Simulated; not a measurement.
# C₂H₉B₂N, SMILES BCBNC: a geometry optimisation

Program: the DFT code, driven from Python.

Input file `c2h9b2n.xyz`:
```text
14

B    -2.46970    0.66990   -0.54960
C    -1.37740   -0.37460   -0.05920
B    -0.04740    0.36960    0.40980
N     1.15180   -0.43410    0.92020
C     2.29600   -0.23120    0.03270
H    -2.32580    1.18050   -1.60560
H    -3.05330    1.29770    0.26390
H    -1.78790   -0.96070    0.78890
H    -1.13460   -1.06510   -0.89320
H     0.02300    1.55100    0.37750
H     0.90170   -1.44930    0.88770
H     2.60330    0.83800    0.02780
H     3.15590   -0.82790    0.40380
H     2.06440   -0.56390   -1.00480
```

The cells in order, each with its output:

**Cell 1**
```python
import itertools
import warnings

import dft as az
from ase.data import atomic_numbers, covalent_radii
import numpy as np
```

**Cell 2**
```python
warnings.simplefilter('ignore', az.DeckWarning)
```

**Cell 3**
```python
system = az.Crystal.molecule_from_extxyz('c2h9b2n.xyz')
```

**Cell 4**
```python
model = (
    system.calculation()
    .basis(gaussian='6-31G*')
    .functional('PBE')
)
symbols = [site.symbol for site in system.cartesian_sites]
start = np.array([site.position_ang for site in system.cartesian_sites], dtype=float)
def progress(event):
    if event['event'] == 'relax_step':
        row = event['data']
        print(f'step {row["step"]:3d}  E = {row["lagrangian_ev"]:.6f} eV  largest force component {row["allowed_force_max_ev_ang"]:.4f} eV/A')
```

**Cell 5**
```python
report = model.relax(force_tolerance=0.01).session().plan().execute(on_event=progress).report
end = np.array(report['positions_ang'])
```
Output:
```text
step   1  E = -5055.079734 eV  largest force component 2.8021 eV/A
step   2  E = -5055.476339 eV  largest force component 1.3493 eV/A
step   3  E = -5055.755974 eV  largest force component 1.2106 eV/A
step   4  E = -5055.956739 eV  largest force component 0.7675 eV/A
step   5  E = -5056.098643 eV  largest force component 0.4169 eV/A
step   6  E = -5056.166552 eV  largest force component 0.2644 eV/A
step   7  E = -5056.171068 eV  largest force component 0.6145 eV/A
step   8  E = -5056.212480 eV  largest force component 0.1181 eV/A
step   9  E = -5056.205189 eV  largest force component 0.7432 eV/A
step  10  E = -5056.224101 eV  largest force component 0.0769 eV/A
step  11  E = -5056.232413 eV  largest force component 0.2251 eV/A
step  12  E = -5056.239849 eV  largest force component 0.4668 eV/A
step  13  E = -5056.268139 eV  largest force component 0.1684 eV/A
step  14  E = -5056.285881 eV  largest force component 0.0831 eV/A
step  15  E = -5056.293589 eV  largest force component 0.1072 eV/A
step  16  E = -5056.295599 eV  largest force component 0.2136 eV/A
step  17  E = -5056.296521 eV  largest force component 0.1625 eV/A
step  18  E = -5056.304740 eV  largest force component 0.1804 eV/A
step  19  E = -5056.300305 eV  largest force component 0.4691 eV/A
step  20  E = -5056.311029 eV  largest force component 0.0760 eV/A
step  21  E = -5056.315402 eV  largest force component 0.0635 eV/A
step  22  E = -5056.317983 eV  largest force component 0.1430 eV/A
step  23  E = -5056.321762 eV  largest force component 0.1142 eV/A
step  24  E = -5056.326503 eV  largest force component 0.0637 eV/A
step  25  E = -5056.327756 eV  largest force component 0.2176 eV/A
step  26  E = -5056.323218 eV  largest force component 0.2715 eV/A
step  27  E = -5056.331171 eV  largest force component 0.0642 eV/A
step  28  E = -5056.329702 eV  largest force component 0.1000 eV/A
step  29  E = -5056.331522 eV  largest force component 0.1254 eV/A
step  30  E = -5056.331973 eV  largest force component 0.0207 eV/A
step  31  E = -5056.332022 eV  largest force component 0.0126 eV/A
step  32  E = -5056.332101 eV  largest force component 0.0047 eV/A
```

**Cell 6**
```python
print(f'E = {report["free_energy_ev"]:.6f} eV = {report["free_energy_ev"] / 27.211386246:.7f} Ha')
print('converged:', report['converged'], ' doubts:', report['published_state_doubts'] or 'none')
```
Output:
```text
E = -5056.332129 eV = -185.8167784 Ha
converged: True  doubts: none
```

**Cell 7**
```python
# pairs closer than 1.2 times the sum of covalent radii, before or after
radius = [covalent_radii[atomic_numbers[s]] for s in symbols]
span = lambda where, i, j: np.linalg.norm(where[i] - where[j])
bonded = [(i, j) for i, j in itertools.combinations(range(len(symbols)), 2) if min(span(start, i, j), span(end, i, j)) < 1.2 * (radius[i] + radius[j])]
print('pair        before    after (A)')
for i, j in bonded:
    print(f'{symbols[i]}{i}-{symbols[j]}{j}'.ljust(10), f'{span(start, i, j):8.4f} {span(end, i, j):8.4f}')
with open('c2h9b2n_opt.xyz', 'w') as handle:
    handle.write(f'{len(symbols)}\nrelaxed C2H9B2N\n')
    handle.writelines(f'{s:2s} {x:11.6f} {y:11.6f} {z:11.6f}\n' for s, (x, y, z) in zip(symbols, end))
```
Output:
```text
pair        before    after (A)
B0-C1        1.5889   1.5456
B0-H5        1.1818   1.2115
B0-H6        1.1817   1.2095
C1-B2        1.5946   1.6075
C1-H7        1.1096   1.1002
C1-H8        1.1096   1.1025
B2-N3        1.5312   1.4055
B2-H9        1.1839   1.2079
N3-C4        1.4622   1.4560
N3-H10       1.0461   1.0227
C4-H11       1.1125   1.1002
C4-H12       1.1105   1.1061
C4-H13       1.1139   1.1056
```

It writes `c2h9b2n_opt.xyz`:
```text
14
relaxed C2H9B2N
B    -1.863468    0.476252   -0.751029
C    -1.711395   -0.367683    0.534920
B    -0.183076    0.084202    0.745279
N     0.812738   -0.352741   -0.145091
C     2.232854   -0.034754   -0.099506
H    -1.680991   -0.022749   -1.839781
H    -2.063939    1.668099   -0.705184
H    -2.288900   -0.033303    1.409590
H    -1.789343   -1.458080    0.391620
H     0.149448    0.854889    1.613921
H     0.555226   -0.979517   -0.911142
H     2.416370    0.650102    0.741711
H     2.847731   -0.942601    0.045853
H     2.566745    0.457786   -1.031261
```

What to keep in mind:
- Total energies depend on the basis set; only differences at equal settings carry meaning.
- The end point is the stationary point reached from this start; no frequency run checks that it is a minimum, and the basis set is modest.
- Timing: 85 s on 1 thread of AMD EPYC 7B13 (Zen 3), with other jobs on the host, peak memory 0.21 GiB.
